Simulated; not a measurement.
# FH2NSi: interaction energy of a dimer with the counterpoise correction

The task is the interaction energy of a dimer with the counterpoise correction, for FH2NSi. SMILES: N[Si]F.

Computed with an electronic-structure code, driven from Python. Level of theory: PBE/def2-SVPD.

## (1) Starting point

Bond lengths: N1–Si2 1.645 Å, Si2–F3 1.578 Å, N1–H4 1.079 Å, N1–H5 1.030 Å. Angles: N1–Si2–F3 102.0°, Si2–N1–H4 109.4°, Si2–N1–H5 112.9°, H4–N1–H5 102.8°.

No structure file is read: the coordinates are typed or built in the script.

## (2) Script

The input, run_dimer.py:

```python
# -*- coding: utf-8 -*-
"""Interaction energy of two FH2NSi molecules, with the counterpoise correction."""

import dft as az

FIRST = [
    ("N", (-0.7087, 0.2899, -0.1223)),
    ("Si", (0.01, -0.757, 0.9231)),
    ("F", (1.4996, -0.7719, 0.4018)),
    ("H", (-0.19, 1.2359, -0.096)),
    ("H", (-0.611, 0.0029, -1.1065)),
]
SECOND = [
    ("N", (0.8755, -0.3732, 3.8625)),
    ("Si", (0.532, -1.5281, 4.9822)),
    ("F", (-0.2179, -2.6135, 4.1159)),
    ("H", (1.4461, -0.8118, 3.0582)),
    ("H", (0.0363, -0.0201, 3.3813)),
]

def energy(atoms, ghosts=()):
    molecule = az.Crystal.molecule()
    for symbol, xyz in atoms:
        molecule = molecule.atom(symbol, xyz)
    calc = (
        molecule.calculation()
        .basis(gaussian="def2-SVPD")
        .functional("PBE")
    )
    deck = calc.input()
    if ghosts:
        deck = deck.set(az.key.basis.gaussian.ghost_atoms, [{"symbol": s, "position_ang": list(xyz)} for s, xyz in ghosts])
    return az.Session.from_dict(deck).plan().execute().report["free_energy_ev"]

# ghost atoms carry the functions of the partner
both = energy(FIRST + SECOND)
alone = energy(FIRST) + energy(SECOND)
ghosted = energy(FIRST, SECOND) + energy(SECOND, FIRST)
print(f"dimer {both:.6f} eV")
print(f"interaction, uncorrected   {(both - alone):8.3f} eV")
print(f"interaction, counterpoise  {(both - ghosted):8.3f} eV")
print(f"basis-set superposition    {(alone - ghosted):8.3f} eV")
```

## (3) The calls as engine input

The engine receives this input (first run):

```yaml
crystal:
  periodic: [false, false, false]
  atoms:
    - { symbol: "N", position_ang: [-0.7087, 0.2899, -0.1223] }
    - { symbol: Si, position_ang: [0.01, -0.757, 0.9231] }
    - { symbol: F, position_ang: [1.4996, -0.7719, 0.4018] }
    - { symbol: H, position_ang: [-0.19, 1.2359, -0.096] }
    - { symbol: H, position_ang: [-0.611, 0.0029, -1.1065] }
    - { symbol: "N", position_ang: [0.8755, -0.3732, 3.8625] }
    - { symbol: Si, position_ang: [0.532, -1.5281, 4.9822] }
    - { symbol: F, position_ang: [-0.2179, -2.6135, 4.1159] }
    - { symbol: H, position_ang: [1.4461, -0.8118, 3.0582] }
    - { symbol: H, position_ang: [0.0363, -0.0201, 3.3813] }
basis:
  gaussian:
    orbitals: def2-SVPD
hamiltonian:
  xc: pbe
```

## (4) Launch

Launch:

```sh
$ python run_dimer.py
```

What it wrote:

```text
dimer -24207.372210 eV
interaction, uncorrected      0.164 eV
interaction, counterpoise     0.212 eV
basis-set superposition       0.048 eV
```

Wall time 17 s (1 thread of Arm Neoverse V1, shared host); peak memory 0.26 GiB.

## (5) Inputs of later runs

The engine's inputs for some of the other runs:

Run 2, against run 1:

```diff
@@ -9,5 +8,0 @@
-    - { symbol: "N", position_ang: [0.8755, -0.3732, 3.8625] }
-    - { symbol: Si, position_ang: [0.532, -1.5281, 4.9822] }
-    - { symbol: F, position_ang: [-0.2179, -2.6135, 4.1159] }
-    - { symbol: H, position_ang: [1.4461, -0.8118, 3.0582] }
-    - { symbol: H, position_ang: [0.0363, -0.0201, 3.3813] }
```

Run 4, against run 1:

```diff
@@ -9,5 +8,0 @@
-    - { symbol: "N", position_ang: [0.8755, -0.3732, 3.8625] }
-    - { symbol: Si, position_ang: [0.532, -1.5281, 4.9822] }
-    - { symbol: F, position_ang: [-0.2179, -2.6135, 4.1159] }
-    - { symbol: H, position_ang: [1.4461, -0.8118, 3.0582] }
-    - { symbol: H, position_ang: [0.0363, -0.0201, 3.3813] }
@@ -16,0 +12,6 @@
+    ghost_atoms:
+      - { symbol: "N", position_ang: [0.8755, -0.3732, 3.8625] }
+      - { symbol: Si, position_ang: [0.532, -1.5281, 4.9822] }
+      - { symbol: F, position_ang: [-0.2179, -2.6135, 4.1159] }
+      - { symbol: H, position_ang: [1.4461, -0.8118, 3.0582] }
+      - { symbol: H, position_ang: [0.0363, -0.0201, 3.3813] }
```

Run 5, against run 1:

```diff
@@ -4,5 +3,0 @@
-    - { symbol: "N", position_ang: [-0.7087, 0.2899, -0.1223] }
-    - { symbol: Si, position_ang: [0.01, -0.757, 0.9231] }
-    - { symbol: F, position_ang: [1.4996, -0.7719, 0.4018] }
-    - { symbol: H, position_ang: [-0.19, 1.2359, -0.096] }
-    - { symbol: H, position_ang: [-0.611, 0.0029, -1.1065] }
@@ -16,0 +12,6 @@
+    ghost_atoms:
+      - { symbol: "N", position_ang: [-0.7087, 0.2899, -0.1223] }
+      - { symbol: Si, position_ang: [0.01, -0.757, 0.9231] }
+      - { symbol: F, position_ang: [1.4996, -0.7719, 0.4018] }
+      - { symbol: H, position_ang: [-0.19, 1.2359, -0.096] }
+      - { symbol: H, position_ang: [-0.611, 0.0029, -1.1065] }
```

## (6) The runs side by side

One row for each of the 5 runs:

```
run     system  ghost atoms  energy (eV)  SCF cycles  CPU time (s)
  1  F2H4N2Si2      not set  -24207.3722          21             6
  2     FH2NSi      not set  -12103.7682          18           1.2
  3     FH2NSi      not set  -12103.7682          18           1.2
  4     FH2NSi  a list of 5  -12103.7943          18           4.4
  5     FH2NSi  a list of 5  -12103.7901          16             4
```

Totals carry meaning only in balanced differences at one level of theory.

## (7) Outcome

```
                        quantity     value
 interaction energy, uncorrected  0.164 eV
interaction energy, counterpoise  0.212 eV
                   runs compared         5
```

**Reading.** The pair is unbound at this geometry and level. Uncorrected it is 0.164 eV, with the counterpoise correction 0.212 eV; the difference, 0.05 eV, is the superposition error. The pose is repulsive. Caveats:
- The dimer is a generated trial pose of unrelaxed monomers, not a minimum, so the figure is no binding energy, and the basis set is small.
- This level lacks the dispersion part of the attraction (electrostatics and induction are there), which can decide the sign where the interaction is weak.
